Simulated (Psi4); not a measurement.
# SnH4S (SMILES [H][Sn]([H])([H])[SH]): PWPB95/def2-TZVPD (density fitting, core potential, density fitting for correlation), part 2 of 2

Psi4 1.11.

## (3) The triplet

The input, calc.inp:

```
memory 1600 MB

molecule mol {
  0 3
  Sn
  S 1 r2
  H 2 r3 1 a3
  H 1 r4 2 a4 3 d4
  H 1 r5 4 a5 2 d5
  H 1 r6 4 a6 5 d6

  r2 = 2.388999
  r3 = 1.323666
  a3 = 95.57177
  r4 = 1.662904
  a4 = 106.74721
  d4 = 177.46314
  r5 = 1.673398
  a5 = 110.12001
  d5 = 120.06126
  r6 = 1.676444
  a6 = 109.98053
  d6 = 120.29645
}

set {
  reference       uks
  scf_type        df
  num_frozen_docc 9
}

energy('pwpb95/def2-TZVPD')
```

Run with:

```sh
$ psi4 calc.inp calc.out -n 1
```

calc.out:

```text
Psi4 1.11 release

   => Loading Basis Set <=

    Name: DEF2-TZVPD
    Role: ORBITAL
    Keyword: BASIS

    !!!  WARNING: ECP capability is in beta. Please check occupations closely.  !!!

         ---------------------------------------------------------
                                   SCF
                              UKS Reference
                        1 Threads,   1525 MiB Core
         ---------------------------------------------------------

  ==> Geometry <==

    Molecular point group: c1
    Full point group: C1

    Geometry (in Angstrom), charge = 0, multiplicity = 3:

       Center              X                  Y                   Z               Mass
    ------------   -----------------  -----------------  -----------------  -----------------
         SN          -0.000049030469     0.008246922793    -0.495539949679   119.902201630000
         S           -0.000049030469     0.008246922793     1.893459050321    31.972071174400
         H           -0.000049030469    -1.309165230426     2.021977135077     1.007825032230
         H           -0.070530775885     1.599058904084    -0.974705137229     1.007825032230
         H           -1.324205182292    -0.829197552817    -1.083381852119     1.007825032230
         H            1.402173639111    -0.703466802195    -1.076659252160     1.007825032230

  Running in c1 symmetry.

  Rotational constants: A =      1.82933  B =      0.10855  C =      0.10737 [cm^-1]
  Rotational constants: A =  54842.08104  B =   3254.28064  C =   3218.88438 [MHz]
  Nuclear repulsion =  117.999327039931089

  Charge       = 0
  Multiplicity = 3
  Electrons    = 42
  Nalpha       = 22
  Nbeta        = 20

  ==> Algorithm <==

  SCF Algorithm Type is DF.
  DIIS enabled.
  MOM disabled.
  Fractional occupation disabled.
  Guess Type is SAD.
  Energy threshold   = 1.00e-06
  Density threshold  = 1.00e-06
  Integral threshold = 1.00e-12

  ==> Primary Basis <==

  Basis Set: DEF2-TZVPD
    Blend: DEF2-TZVPD
    Number of shells: 54
    Number of basis functions: 138
    Number of Cartesian functions: 154
    Spherical Harmonics?: true
    Max angular momentum: 3

  Core potential: DEF2-TZVPD
    Number of shells: 4
    Number of ECP primitives: 18
    Number of ECP core electrons: 28
    Max angular momentum: 3

  ==> DFT Potential <==

   => LibXC <=

    Version 7.1.2

   => Composite Functional: PWPB95 <=

    PWPB95 SOS Double Hybrid XC Functional

    Deriv               =              1
    GGA                 =           TRUE
    Meta                =           TRUE

    Exchange Hybrid     =           TRUE
    MP2 Hybrid          =           TRUE

   => Exchange Functionals <=

    0.5000   XC_GGA_X_MPW91

   => Exact (HF) Exchange <=

    0.5000               HF

   => Correlation Functionals <=

    0.7310   XC_MGGA_C_BC95

   => MP2 Correlation <=

    MP2 SCS Hybrid      =           TRUE
    MP2 OS Alpha        =       0.269000
    MP2 SS Alpha        =       0.000000

   => LibXC Density Thresholds  <==

    XC_MGGA_C_BC95:  1.00E-14
    XC_GGA_X_MPW91:  1.00E-15

   => Molecular Quadrature <=

    Radial Scheme          =       TREUTLER
    Pruning Scheme         =           NONE
    Nuclear Scheme         =       TREUTLER

    Blocking Scheme        =         OCTREE
    BS radius alpha        =              1
    Pruning alpha          =              1
    Radial Points          =             75
    Spherical Points       =            302
    Total Points           =         131694
    Total Blocks           =           1035
    Max Points             =            256
    Max Functions          =            138
    Weights Tolerance      =       1.00E-15

   => Loading Basis Set <=

    Name: (DEF2-TZVPD AUX)
    Role: JKFIT
    Keyword: DF_BASIS_SCF

  ==> Integral Setup <==

  DFHelper Memory: AOs need 0.065 GiB; user supplied 0.065 GiB.
  SCF_SUBTYPE=INCORE selected. In-core MEM_DF algorithm will be used.
  Using in-core AOs.

  ==> MemDFJK: Density-Fitted J/K Matrices <==

    J tasked:                   Yes
    K tasked:                   Yes
    wK tasked:                   No
    Memory [MiB]:                66
    Algorithm:                 Core
    Schwarz Cutoff:           1E-12
    Mask sparsity (%):       0.9032
    Fitting Condition:        1E-10

   => Auxiliary Basis Set <=

  Basis Set: (DEF2-TZVPD AUX)
    Blend: DEF2-UNIVERSAL-JKFIT
    Number of shells: 108
    Number of basis functions: 418
    Number of Cartesian functions: 544
    Spherical Harmonics?: true
    Max angular momentum: 5

  Cached 50.0% of DFT collocation blocks in 0.564 [GiB].

  Minimum eigenvalue in the overlap matrix is 4.0594280961E-04.
  Reciprocal condition number of the overlap matrix is 5.6202316390E-05.
    Using symmetric orthogonalization.

  ==> Pre-Iterations <==

  SCF Guess: Superposition of Atomic Densities via on-the-fly atomic UHF (no occupation information).

   -------------------------
    Irrep   Nso     Nmo
   -------------------------
     A        138     138
   -------------------------
    Total     138     138
   -------------------------

  ==> Iterations <==

                           Total Energy        Delta E     RMS |[F,P]|

   @DF-UKS iter SAD:  -613.26522875361957   -6.13265e+02   0.00000e+00
   @DF-UKS iter   1:  -614.09318974287328   -8.27961e-01   5.35036e-03 DIIS/ADIIS
   @DF-UKS iter   2:  -614.10172724759423   -8.53750e-03   5.46087e-03 DIIS/ADIIS
   @DF-UKS iter   3:  -614.36848487526242   -2.66758e-01   4.50796e-04 DIIS/ADIIS
   @DF-UKS iter   4:  -614.37098049655242   -2.49562e-03   1.62092e-04 DIIS/ADIIS
   @DF-UKS iter   5:  -614.37148893078768   -5.08434e-04   6.53970e-05 DIIS
   @DF-UKS iter   6:  -614.37161401962692   -1.25089e-04   2.68423e-05 DIIS
   @DF-UKS iter   7:  -614.37165205164138   -3.80320e-05   1.25235e-05 DIIS
   @DF-UKS iter   8:  -614.37166243594436   -1.03843e-05   4.97475e-06 DIIS
   @DF-UKS iter   9:  -614.37166447763730   -2.04169e-06   1.71657e-06 DIIS
   @DF-UKS iter  10:  -614.37166465483165   -1.77194e-07   7.29085e-07 DIIS
  Energy and wave function converged.

  ==> Post-Iterations <==

   Electrons on quadrature grid:
      Nalpha   =   22.0000050826 ; deviation = 5.083e-06
      Nbeta    =   20.0000021376 ; deviation = 2.138e-06
      Ntotal   =   42.0000072201 ; deviation = 7.220e-06

   @Spin Contamination Metric:   7.824766908E-03
   @S^2 Expected:                2.000000000E+00
   @S^2 Observed:                2.007824767E+00
   @S   Expected:                1.000000000E+00
   @S   Observed:                1.000000000E+00

    Orbital Energies [Eh]
    ---------------------

    Alpha Occupied:

       1A    -90.122960     2A     -8.406276     3A     -6.274371
       4A     -6.261849     5A     -6.260075     6A     -5.359054
       7A     -3.651176     8A     -3.646604     9A     -3.645823
      10A     -1.129734    11A     -1.126400    12A     -1.124909
      13A     -1.119724    14A     -1.119256    15A     -0.911129
      16A     -0.594751    17A     -0.528678    18A     -0.447801
      19A     -0.424320    20A     -0.373206    21A     -0.370408
      22A     -0.118035

    Alpha Virtual:

      23A     -0.006359    24A      0.026405    25A      0.031126
      26A      0.033733    27A      0.040860    28A      0.044398
      29A      0.045422    30A      0.077732    31A      0.082342
      32A      0.084090    33A      0.101126    34A      0.101553
      35A      0.121170    36A      0.137056    37A      0.144464
      38A      0.161657    39A      0.165523    40A      0.166883
      41A      0.189880    42A      0.199339    43A      0.225936
      44A      0.233270    45A      0.239969    46A      0.260562
      47A      0.272473    48A      0.275953    49A      0.286705
      50A      0.300267    51A      0.312993    52A      0.335478
      53A      0.341152    54A      0.343661    55A      0.344805
      56A      0.359353    57A      0.399478    58A      0.411546
      59A      0.429956    60A      0.443357    61A      0.446630
      62A      0.475755    63A      0.478679    64A      0.479681
      65A      0.504104    66A      0.526416    67A      0.542953
      68A      0.546149    69A      0.554079    70A      0.572554
      71A      0.602893    72A      0.660444    73A      0.705696
      74A      0.731310    75A      0.829289    76A      0.879241
      77A      0.885111    78A      0.928594    79A      0.983826
      80A      0.996394    81A      1.012182    82A      1.082092
      83A      1.089914    84A      1.090423    85A      1.192525
      86A      1.297500    87A      1.300398    88A      1.321472
      89A      1.340216    90A      1.362143    91A      1.449403
      92A      1.517406    93A      1.584321    94A      1.614415
      95A      1.645547    96A      1.652230    97A      1.666021
      98A      1.671484    99A      1.786822   100A      1.793882
     101A      1.804762   102A      1.815599   103A      1.862993
     104A      1.888748   105A      1.893103   106A      1.896693
     107A      1.915445   108A      1.949142   109A      1.979571
     110A      2.079433   111A      2.164601   112A      2.214955
     113A      2.271167   114A      2.416301   115A      2.423919
     116A      2.454485   117A      2.511418   118A      2.538862
     119A      2.540370   120A      2.555676   121A      2.596948
     122A      2.608178   123A      2.632988   124A      2.775664
     125A      2.976271   126A      2.992818   127A      3.015251
     128A      3.035854   129A      3.808754   130A      9.035719
     131A      9.164227   132A      9.297641   133A     19.415930
     134A     36.665797   135A     37.240615   136A     37.271678
     137A     37.284843   138A    113.707592

    Beta Occupied:

       1A    -90.113194     2A     -8.396507     3A     -6.255753
       4A     -6.250804     5A     -6.246647     6A     -5.356289
       7A     -3.647686     8A     -3.645161     9A     -3.644431
      10A     -1.125957    11A     -1.122590    12A     -1.122155
      13A     -1.117631    14A     -1.116892    15A     -0.844701
      16A     -0.574609    17A     -0.506468    18A     -0.390747
      19A     -0.365523    20A     -0.364218

    Beta Virtual:

      21A     -0.176180    22A     -0.004499    23A      0.011315
      24A      0.036394    25A      0.045676    26A      0.047462
      27A      0.051291    28A      0.052599    29A      0.055745
      30A      0.091734    31A      0.096863    32A      0.099807
      33A      0.107354    34A      0.110129    35A      0.135366
      36A      0.149214    37A      0.152328    38A      0.173594
      39A      0.176092    40A      0.180335    41A      0.199223
      42A      0.214850    43A      0.235014    44A      0.239462
      45A      0.242505    46A      0.268463    47A      0.285856
      48A      0.286723    49A      0.294829    50A      0.308879
      51A      0.318274    52A      0.338903    53A      0.347131
      54A      0.351740    55A      0.353725    56A      0.373665
      57A      0.412184    58A      0.426638    59A      0.438033
      60A      0.451179    61A      0.459118    62A      0.483569
      63A      0.495413    64A      0.506903    65A      0.530935
      66A      0.538360    67A      0.558473    68A      0.564151
      69A      0.566857    70A      0.598638    71A      0.613977
      72A      0.680964    73A      0.717029    74A      0.745390
      75A      0.835944    76A      0.896909    77A      0.900204
      78A      0.942834    79A      1.007406    80A      1.010593
      81A      1.026571    82A      1.092819    83A      1.099695
      84A      1.100407    85A      1.203472    86A      1.307058
      87A      1.309908    88A      1.338292    89A      1.350358
      90A      1.369422    91A      1.475825    92A      1.532966
      93A      1.611025    94A      1.644547    95A      1.674657
      96A      1.679508    97A      1.699429    98A      1.705355
      99A      1.799976   100A      1.801174   101A      1.823645
     102A      1.830750   103A      1.884096   104A      1.902501
     105A      1.904805   106A      1.921656   107A      1.924148
     108A      1.993377   109A      2.002954   110A      2.094136
     111A      2.176327   112A      2.238006   113A      2.280290
     114A      2.425264   115A      2.429777   116A      2.458148
     117A      2.516186   118A      2.546885   119A      2.549039
     120A      2.566933   121A      2.606942   122A      2.616457
     123A      2.642539   124A      2.779603   125A      2.985735
     126A      2.998320   127A      3.022070   128A      3.045687
     129A      3.817113   130A      9.076534   131A      9.175419
     132A      9.311542   133A     19.433824   134A     36.667375
     135A     37.242211   136A     37.272519   137A     37.285737
     138A    113.708617

    Final Occupation by Irrep:
              A
    DOCC [    20 ]
    SOCC [     2 ]
    NA   [    22 ]
    NB   [    20 ]

  @DF-UKS Final Energy:  -614.37166465483165

   => Energetics <=

    Nuclear Repulsion Energy =            117.9993270399310887
    One-Electron Energy =               -1162.9500603027161105
    Two-Electron Energy =                 453.6833951431256651
    DFT Exchange-Correlation Energy =     -23.1043265351723441
    Empirical Dispersion Energy =           0.0000000000000000
    VV10 Nonlocal Energy =                  0.0000000000000000
    Total Energy =                       -614.3716646548317613

  UHF NO Occupations:
  HONO-2 :   20  A 1.9979069
  HONO-1 :   21  A 1.0000000
  HONO-0 :   22  A 1.0000000
  LUNO+0 :   23  A 0.0020931
  LUNO+1 :   24  A 0.0005822
  LUNO+2 :   25  A 0.0005758
  LUNO+3 :   26  A 0.0003286

Computation Completed

Properties will be evaluated at   0.000000,   0.000000,   0.000000 [a0]

Properties computed using the SCF density matrix

 Multipole Moments:

 ------------------------------------------------------------------------------------
     Multipole            Electronic (a.u.)      Nuclear  (a.u.)        Total (a.u.)
 ------------------------------------------------------------------------------------

 L = 1.  Multiply by 2.5417464519 to convert [e a0] to [Debye]
 Dipole X            :         -0.0113380            0.0104417           -0.0008964
 Dipole Y            :          1.6034472           -1.7562881           -0.1528408
 Dipole Z            :        -33.7658914           34.5455103            0.7796189
 Magnitude           :                                                    0.7944601

 ------------------------------------------------------------------------------------

	total time  =         35 seconds =       0.58 minutes

   => Loading Basis Set <=

    Name: (DEF2-TZVPD AUX)
    Role: RIFIT
    Keyword: DF_BASIS_MP2

	 --------------------------------------------------------
	                          DF-MP2
	      2nd-Order Density-Fitted Moller-Plesset Theory
	              UMP2 Wavefunction,   1 Threads

	 --------------------------------------------------------

	 --------------------------------------------------------
	                 NBF =   138, NAUX =   425
	 --------------------------------------------------------
	   CLASS    FOCC     OCC    AOCC    AVIR     VIR    FVIR
	   ALPHA       9      22      13     116     116       0
	    BETA       9      20      11     118     118       0
	 --------------------------------------------------------

	-----------------------------------------------------------
	 ==================> DF-MP2 Energies <====================
	-----------------------------------------------------------
	 Reference Energy          =    -614.3716646548316476 [Eh]
	 Singles Energy            =      -0.0000000000000000 [Eh]
	 Same-Spin Energy          =      -0.1828340931761365 [Eh]
	 Opposite-Spin Energy      =      -0.4381363354566057 [Eh]
	 Correlation Energy        =      -0.6209704286327422 [Eh]
	 Total Energy              =    -614.9926350834643927 [Eh]
	-----------------------------------------------------------
	 ================> DF-SCS-MP2 Energies <==================
	-----------------------------------------------------------
	 SCS Same-Spin Scale       =       0.0000000000000000 [-]
	 SCS Opposite-Spin Scale   =       0.2690000000000000 [-]
	 SCS Same-Spin Energy      =      -0.0000000000000000 [Eh]
	 SCS Opposite-Spin Energy  =      -0.1178586742378269 [Eh]
	 SCS Correlation Energy    =      -0.5867083002733057 [Eh]
	 SCS Total Energy          =    -614.9583729551050055 [Eh]
	-----------------------------------------------------------

    PWPB95 Energy Summary
    ---------------------
    DFT Reference Energy                  =  -614.3716646548316476
    Scaled MP2 Correlation                =    -0.1178586742378269
    @Final double-hybrid DFT total energy =  -614.4895233290694705

	total time  =          1 seconds =       0.02 minutes

    Psi4 run time: 0:00:36.10
```

Wall time 38 s (1 thread of Intel Xeon Platinum 8259CL at 2.50GHz (Skylake/Cascade Lake), shared host); peak memory 0.85 GiB.

## (4) Summary of results

The summary covers parts 1 to 2.

At PWPB95/def2-TZVPD (density fitting, core potential, density fitting for correlation), 9 core orbitals frozen:

| quantity | value |
| --- | --- |
| singlet: total energy | -614.67799 Eh |
| singlet: HOMO energy (SCF part's orbitals) | -8.22 eV |
| singlet: LUMO energy (SCF part's orbitals) | 0.10 eV |
| singlet: HOMO–LUMO gap (SCF part's orbitals) | 8.33 eV |
| triplet: total energy | -614.48952 Eh |
| triplet: HOMO energy (SCF part's orbitals) (highest over α and β) | -3.21 eV |
| triplet: ⟨S²⟩ | 2.008 |
| vertical energy of the triplet above the singlet | 5.128 eV |

**Reading.** At this shape the triplet lies 5.13 eV (118 kcal/mol) above the singlet.
